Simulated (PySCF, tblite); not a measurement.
# C₆H₁₀BF₃: geometry, infrared bands and NMR shifts

Wanted: the infrared bands and NMR shifts of C₆H₁₀BF₃ (`C=C(B(F)F)[C@H](CC)CF`), by calculation.

The runs use tblite 0.8.0 and PySCF 2.14.0, with density-fitted response routines of our own; the level of theory stands in each step. All values are computed, except where a source is named. Atoms count from 0, in the outputs and in this text.

## (1) The starting structure

20 atoms, charge 0, multiplicity 1; geometry from: force field or distance geometry start.

Bonds of the start (Å): C0–C1 1.34, C1–B2 1.59, B2–F3 1.45, B2–F4 1.45, C1–C5 1.53, C5–C6 1.54, C6–C7 1.52, C5–C8 1.54, C8–F9 1.38, C0–H10 1.09, C0–H11 1.08, C5–H12 1.11, C6–H13 1.11, C6–H14 1.11, C7–H15 1.10, C7–H16 1.11, C7–H17 1.12, C8–H18 1.11, C8–H19 1.11.

## (2) Optimising the geometry with GFN2-xTB

Job settings and geometry (Å):

```
{"job": {"kind": "relax", "xc": "GFN2-xTB", "basis": "xTB"}, "charge": 0, "multiplicity": 1}
C      1.653700     0.756100    -0.875400
C      0.977100    -0.305100    -0.408700
B      1.330600    -1.747400    -0.968000
F      2.332600    -1.899400    -1.999700
F      0.614700    -2.912200    -0.484200
C     -0.096700    -0.161500     0.672100
C     -1.276800     0.708600     0.191100
C     -1.999700     0.088300    -0.992800
C      0.507800     0.403200     1.974500
F      1.534000    -0.399300     2.420800
H      1.433600     1.756200    -0.508400
H      2.405100     0.655700    -1.638900
H     -0.507000    -1.161200     0.943300
H     -2.006000     0.812600     1.021800
H     -0.935700     1.734300    -0.077100
H     -1.339900     0.036100    -1.869900
H     -2.886300     0.709400    -1.255400
H     -2.358100    -0.945200    -0.744900
H      0.883700     1.441300     1.826600
H     -0.271900     0.440300     2.770100
```

Started as:

```console
$ OMP_NUM_THREADS=1 python probes_run.py task.json out
```

This one command runs all jobs of the session in turn.

The program printed:

```text
step      E/eV     max force
  0    -909.59893    3.607
  1    -910.00436    2.421
  2    -910.15461    3.126
  3    -910.24578    0.672
  4    -910.26893    0.361
  5    -910.28553    0.199
  6    -910.28764    0.124
  7    -910.29110    0.123
  8    -910.29194    0.103
  9    -910.29310    0.068
 10    -910.29376    0.065
 11    -910.29434    0.056
 12    -910.29473    0.049
 13    -910.29506    0.049
 14    -910.29534    0.043
 15    -910.29557    0.031
 16    -910.29572    0.026
 17    -910.29582    0.020
 18    -910.29589    0.020
 19    -910.29596    0.019
 20    -910.29604    0.024
 21    -910.29612    0.021
 22    -910.29621    0.023
 23    -910.29632    0.032
 24    -910.29647    0.034
 25    -910.29663    0.032
 26    -910.29675    0.029
 27    -910.29683    0.022
 28    -910.29690    0.018
 29    -910.29697    0.023
 30    -910.29703    0.019
 31    -910.29706    0.010
 32    -910.29708    0.010
```

Along the way:

```tsv
step	energy from step 0 (eV)	largest force (eV/Å)
0	0.0000	3.6065
1	-0.4054	2.4206
2	-0.5557	3.1261
3	-0.6468	0.6718
4	-0.6700	0.3610
5	-0.6866	0.1986
6	-0.6887	0.1236
7	-0.6922	0.1235
8	-0.6930	0.1033
9	-0.6942	0.0683
10	-0.6948	0.0647
11	-0.6954	0.0556
12	-0.6958	0.0492
13	-0.6961	0.0485
14	-0.6964	0.0432
15	-0.6966	0.0309
16	-0.6968	0.0255
17	-0.6969	0.0201
18	-0.6970	0.0199
19	-0.6970	0.0191
20	-0.6971	0.0239
21	-0.6972	0.0214
22	-0.6973	0.0234
23	-0.6974	0.0315
24	-0.6975	0.0339
25	-0.6977	0.0325
26	-0.6978	0.0289
27	-0.6979	0.0222
28	-0.6980	0.0185
29	-0.6980	0.0226
30	-0.6981	0.0192
31	-0.6981	0.0097
32	-0.6982	0.0099
```

Close pairs (by a distance rule), those that changed most:

```tsv
bond	before (Å)	after (Å)	change (Å)
B2–F4	1.450	1.319	-0.131
B2–F3	1.446	1.320	-0.127
C7–H17	1.122	1.087	-0.035
C1–B2	1.587	1.558	-0.029
C7–H16	1.114	1.087	-0.027
C6–H14	1.114	1.091	-0.023
C8–H18	1.114	1.094	-0.020
C5–H12	1.114	1.094	-0.020
```

The final coordinates are the input of the step that follows.

## (3) Vibrational analysis with GFN2-xTB

Job settings and geometry (Å):

```
{"job": {"kind": "ir", "xc": "GFN2-xTB", "basis": "xTB"}, "charge": 0, "multiplicity": 1}
C      1.623634     0.770795    -0.862502
C      0.966089    -0.297805    -0.405673
B      1.298517    -1.719938    -0.948357
F      2.221938    -1.939621    -1.865149
F      0.663546    -2.807459    -0.555399
C     -0.103664    -0.169234     0.666424
C     -1.282347     0.696001     0.202993
C     -1.996349     0.080026    -0.993914
C      0.499178     0.405610     1.949155
F      1.513913    -0.399264     2.406149
H      1.427211     1.771473    -0.511703
H      2.389234     0.671051    -1.612980
H     -0.477591    -1.171339     0.897561
H     -1.987285     0.801491     1.030303
H     -0.925036     1.692956    -0.059434
H     -1.322388     0.004230    -1.844158
H     -2.848775     0.690558    -1.281104
H     -2.353676    -0.917646    -0.751600
H      0.935500     1.395656     1.787200
H     -0.246799     0.453136     2.749152
```

The program printed:

```text
mode    cm-1     km/mol
  1      27.4      0.52
  2      48.4      0.22
  3      72.4      4.20
  4      85.1      0.89
  5     121.2      0.49
  6     176.9      0.95
  7     185.0      1.09
  8     236.5      0.95
  9     286.9      2.81
 10     318.9     15.22
 11     334.0      9.74
 12     396.8      9.80
 13     420.1      0.70
 14     451.2      4.74
 15     517.7     10.24
 16     634.3     83.91
 17     702.1      4.03
 18     708.3      2.85
 19     824.0      7.09
 20     880.4      1.55
 21     935.1     25.00
 22     946.8      2.95
 23     999.3     13.07
 24    1022.9     43.73
 25    1075.8     36.82
 26    1097.7     19.41
 27    1103.4      4.09
 28    1127.2      0.33
 29    1154.9     71.15
 30    1207.7      7.72
 31    1248.7     15.27
 32    1266.1      0.57
 33    1270.0    342.18
 34    1292.1    309.51
 35    1328.7      9.39
 36    1341.3      2.64
 37    1356.2     26.24
 38    1405.4     20.41
 39    1416.8      4.99
 40    1447.1      0.75
 41    1487.8      0.32
 42    1498.1      3.83
 43    1502.9      2.28
 44    1650.0     30.23
 45    2942.1     25.87
 46    2952.7     11.34
 47    2963.9     21.71
 48    2976.3     50.19
 49    2993.4     35.96
 50    3038.2     42.67
 51    3042.1     37.28
 52    3046.4     21.54
 53    3091.5     16.62
 54    3127.2     15.43
```

The strongest bands and the atoms that carry them (share of the mass-weighted mode):

```tsv
cm⁻¹	km/mol	atoms
634	83.9	C1 45 %, B2 36 %
1023	43.7	C8 40 %, F9 28 %, C5 13 %
1155	71.2	C5 23 %, C6 12 %, H12 11 %
1270	342.2	B2 72 %, F3 14 %, F4 11 %
1292	309.5	B2 49 %, C1 17 %
2976	50.2	H13 72 %, H14 11 %
3038	42.7	H15 80 %
3042	37.3	H16 63 %, H17 27 %
```

## (4) NMR shieldings: PBE0/pcSseg-1

Settings changed since step 3:

```diff
@@ -1,2 +1,2 @@
-{"job": {"kind": "ir", "xc": "GFN2-xTB", "basis": "xTB"}, "charge": 0, "multiplicity": 1}
+{"job": {"kind": "nmr", "xc": "PBE0", "basis": "pcSseg-1"}, "charge": 0, "multiplicity": 1}
 C      1.623634     0.770795    -0.862502
```

Level: GIAO PBE0/pcSseg-1 NMR shielding, non-relativistic, gas phase.

The program printed:

```text
coarse grid: 17064 points
cycle   1  E = -558.3056604678  dE =  1.100e+00  |g| = 7.774e-01  |ddm| = 3.875e+00
cycle   2  E = -558.2438773174  dE =  6.178e-02  |g| = 1.047e+00  |ddm| = 1.177e+00
cycle   3  E = -558.4110321134  dE = -1.672e-01  |g| = 6.907e-02  |ddm| = 6.752e-01
cycle   4  E = -558.4118167645  dE = -7.847e-04  |g| = 3.535e-02  |ddm| = 8.411e-02
cycle   5  E = -558.4120961168  dE = -2.794e-04  |g| = 8.698e-03  |ddm| = 3.789e-02
cycle   6  E = -558.4121091423  dE = -1.303e-05  |g| = 4.255e-03  |ddm| = 9.854e-03
cycle   7  E = -558.4121137408  dE = -4.599e-06  |g| = 7.012e-04  |ddm| = 3.834e-03
final grid: 166992 points
cycle   8  E = -558.4882355198  dE = -9.730e-05  |g| = 9.613e-03  |ddm| = 4.738e-02
cycle   9  E = -558.4882273866  dE =  8.133e-06  |g| = 1.160e-02  |ddm| = 1.790e-02
cycle  10  E = -558.4882573724  dE = -2.999e-05  |g| = 1.284e-03  |ddm| = 1.002e-02
cycle  11  E = -558.4882576263  dE = -2.539e-07  |g| = 3.123e-04  |ddm| = 1.444e-03
cycle  12  E = -558.4882576414  dE = -1.509e-08  |g| = 7.473e-05  |ddm| = 2.677e-04
cycle  13  E = -558.4882576426  dE = -1.174e-09  |g| = 2.014e-05  |ddm| = 8.434e-05
cycle  14  E = -558.4882576427  dE = -8.595e-11  |g| = 5.134e-06  |ddm| = 1.908e-05
converged SCF energy = -558.4882576427

GIAO shielding tensors (ppm)
atom      isotropic    diamagn.    paramagn.     s11        s22        s33       span
  0 C       39.227     254.660    -215.433    -97.893     41.520    174.053    271.946
  1 C       34.608     262.156    -227.549    -84.258     19.255    168.826    253.083
  2 B       77.245     195.017    -117.772     66.560     79.611     85.565     19.004
  3 F      266.506     466.868    -200.362    102.081    311.401    386.036    283.956
  4 F      259.064     470.011    -210.947     96.653    293.958    386.580    289.927
  5 C      140.721     248.554    -107.833    125.522    134.590    162.050     36.528
  6 C      157.492     249.113     -91.620    145.253    154.442    172.782     27.529
  7 C      173.442     247.570     -74.128    160.731    172.272    187.324     26.593
  8 C       93.463     242.083    -148.620     59.681     81.650    139.059     79.378
  9 F      416.875     473.389     -56.513    388.641    398.587    463.398     74.757
 10 H       24.918      32.763      -7.845     19.600     24.757     30.396     10.796
 11 H       24.646      30.280      -5.634     21.049     24.012     28.876      7.827
 12 H       28.879      34.347      -5.468     26.533     28.061     32.044      5.512
 13 H       30.356      31.810      -1.454     25.448     29.431     36.190     10.743
 14 H       30.699      33.082      -2.383     26.617     29.938     35.542      8.925
 15 H       30.658      31.284      -0.626     25.772     31.345     34.857      9.085
 16 H       30.683      28.519       2.164     25.738     27.623     38.689     12.951
 17 H       30.915      30.542       0.373     26.772     29.125     36.848     10.077
 18 H       27.146      30.473      -3.326     23.384     28.377     29.677      6.293
 19 H       26.906      29.510      -2.604     22.562     28.330     29.827      7.265
```

Wall time 88 s (1 thread of Arm Neoverse N1, shared host); peak memory 1 GiB.

Shifts follow as δ = σ(reference) − σ, with reference shieldings (ppm) from runs at the same level and on the same kind of geometry: 1H TMS 31.72, 13C TMS 186.9, 19F CFCl3 170.9, 11B BF3·OEt2 100.1. The references are single molecules in the gas phase. Atoms listed in one row are averaged.

```tsv
atoms	environment	σ (ppm)	δ (ppm)	δ scaled to CDCl3
C1	fully substituted alkene carbon	34.6	152.3	146.7
C0	terminal =CH2 carbon	39.2	147.7	142.2
C8	sp3 CH2 bonded to F	93.5	93.5	89.3
C5	allylic sp3 CH	140.7	46.2	43.2
C6	sp3 CH2	157.5	29.4	26.8
C7	methyl carbon	173.4	13.5	11.2
H11	hydrogen on a terminal =CH2 carbon	24.65	7.07	6.77
H10	hydrogen on a terminal =CH2 carbon	24.92	6.80	6.52
H19	hydrogen on an sp3 CH2 bonded to F	26.91	4.81	4.64
H18	hydrogen on an sp3 CH2 bonded to F	27.15	4.57	4.41
H12	hydrogen on an allylic sp3 CH	28.88	2.84	2.78
H13	hydrogen on an sp3 CH2	30.36	1.36	1.39
H14	hydrogen on an sp3 CH2	30.70	1.02	1.07
H15, H16, H17	hydrogen on a methyl carbon	30.75	0.96	1.01
B2	boron bonded to C, 2 F	77.2	22.8	–
F3, F4	fluorine bonded to B	262.8	-91.8	–
F9	fluorine on an sp3 carbon	416.9	-245.9	–
```

The scaled column applies a straight-line fit of computed shieldings to shifts measured in CDCl3, and one for carbons that bear F (root-mean-square error 0.16 ppm for H, 1.9 ppm for C).

Charges from the same density, by scheme (e):

```tsv
atoms	Mulliken	IAO	Hirshfeld	ESP fit
C0	-0.04	-0.25	-0.06	-0.30
C1	-0.46	-0.17	-0.07	-0.18
B2	0.79	0.71	0.30	0.70
F3, F4	-0.29	-0.31	-0.14	-0.30
C5	-0.35	-0.12	-0.04	0.03
C6	-0.22	-0.24	-0.06	-0.01
C7	-0.25	-0.42	-0.12	-0.20
C8	0.28	0.05	0.02	-0.09
F9	-0.34	-0.33	-0.12	-0.20
```

Mayer bond orders: C0–C1 1.92, C1–B2 0.95, B2–F3 1.12, B2–F4 1.11, C1–C5 0.98, C5–C6 1.00, C6–C7 1.06, C5–C8 1.02, C8–F9 0.89.

Orbitals, density, ELF and potential are computed afterwards from the orbital file.

Frontier orbitals at PBE0/pcSseg-1, with the share of their density that lies nearest to each atom:

```tsv
orbital	energy (eV)	lies on
HOMO	-8.16	C0, C1 about 32 % each
LUMO	-1.50	C0 28 %; B2 23 %; C1 19 %
```

ELF in a plane through or near 5 of the atoms.

Ten even steps from ' ' (0.00) to '@' (1.00):
```
                                                        
                                                        
                                                        
                    ..--::        ..                    
                  ..##%%**==--....==--..                
                    ==%%##++====--++++::                
            ..::      --==..----::----..                
          ::@@@@@@%%..  ++@@%%++                        
          ++@@@@@@@@******--==++------::..              
            **@@@@%%--%%%%::++@@++++**++..              
              ::++**++****++####::**%%**..              
            ..--++**%%==    ::++%%@@##--::----..        
        ..++####==::::++::    ==%%**::==##%%##==..      
        ..++##**++++**####..    ::..==**##++%%==..      
          ::--::::--==**##::        ::++%%%%**::        
                    ..::::            ::====::          
                                                        
                                                        
                                                        
                                                        
```
The map spans 11.1 Å across and 10.3 Å up, centred on the molecule. Atoms in the plane (x, y in Å): F3 (2.9, -1.8), C5 (-0.1, 0.5), C7 (-1.8, -1.4), C8 (0.1, 2.0), H13 (-2.3, 0.7).

log10 of the density (e/Å³) in the same plane.

Values, 10 rows by 14 columns:
```
-4.0 -4.0 -4.0 -4.0 -4.0 -4.0 -4.0 -4.0 -4.0 -4.0 -4.0 -4.0 -4.0 -4.0
-4.0 -4.0 -4.0 -4.0 -3.8 -3.0 -2.5 -2.6 -2.8 -3.3 -4.0 -4.0 -4.0 -4.0
-4.0 -4.0 -4.0 -3.7 -2.6 -1.5 -0.6 -0.6 -0.8 -1.2 -2.5 -4.0 -4.0 -4.0
-4.0 -4.0 -3.5 -2.3 -1.7 -1.3 -0.1  1.3 -0.4 -1.0 -2.2 -4.0 -4.0 -4.0
-4.0 -4.0 -2.7 -1.1  0.2 -0.1  0.1  0.2 -0.5 -1.1 -1.8 -2.9 -4.0 -4.0
-4.0 -4.0 -2.8 -1.5 -0.3  0.1 -0.2 -0.1  0.7 -0.2 -1.2 -2.1 -3.4 -4.0
-4.0 -3.4 -2.2 -0.8  0.2  0.3 -0.8 -1.3 -0.5 -0.3  0.4  0.0 -1.8 -3.8
-4.0 -3.7 -2.5 -1.4 -0.8 -0.6 -1.1 -2.0 -1.9 -1.0  0.1 -0.3 -2.0 -4.0
-4.0 -4.0 -3.9 -3.1 -2.7 -2.6 -2.8 -3.3 -3.6 -3.0 -2.4 -2.6 -4.0 -4.0
-4.0 -4.0 -4.0 -4.0 -4.0 -4.0 -4.0 -4.0 -4.0 -4.0 -4.0 -4.0 -4.0 -4.0
```
The map spans 11.1 Å across and 10.3 Å up, centred on the molecule. Atoms in the plane (x, y in Å): F3 (2.9, -1.8), C5 (-0.1, 0.5), C7 (-1.8, -1.4), C8 (0.1, 2.0), H13 (-2.3, 0.7).

On the surface of density 0.002 e/bohr³ the electrostatic potential runs from -1.06 V near F9 to 1.33 V near B2.

## (5) What came out

| quantity | value |
| --- | --- |
| strongest single infrared mode (GFN2-xTB) | 1270 cm⁻¹, 342 km/mol |
| zero-point energy (GFN2-xTB) | 96.9 kcal/mol |
| 13C shifts against TMS (PBE0/pcSseg-1) | 152.3, 147.7, 93.5, 46.2, 29.4, 13.5 ppm |
| 1H shifts against TMS (PBE0/pcSseg-1) | 7.07, 6.80, 4.81, 4.57, 2.84, 1.36, 1.02, 0.96 ppm |
| 11B shifts against BF3·OEt2 (PBE0/pcSseg-1) | 22.8 ppm |
| 19F shifts against CFCl3 (PBE0/pcSseg-1) | -91.8, -245.9 ppm |
| surface potential, least and greatest | -1.06 V and 1.33 V |

Relaxing lowered the energy by 0.698 eV in 32 steps; the bonded pair that moved most is B2–F4, from 1.450 to 1.319 Å. All 54 modes are real, so the xTB geometry is a minimum. Unscaled tight-binding wavenumbers are off by several per cent, some by more. Its intensities can rank the bands wrongly. The most deshielded carbon is C1 (fully substituted alkene carbon), at 152.3 ppm: an sp2 carbon of a C=C bond. At PBE0/pcSseg-1: The largest span, 287 ppm, is at F3, F4, where the paramagnetic term is -206 ppm. By nearest atom (PBE0/pcSseg-1), the HOMO sits on C0, C1 about 32 % each and the LUMO on C0 28 %; B2 23 %.
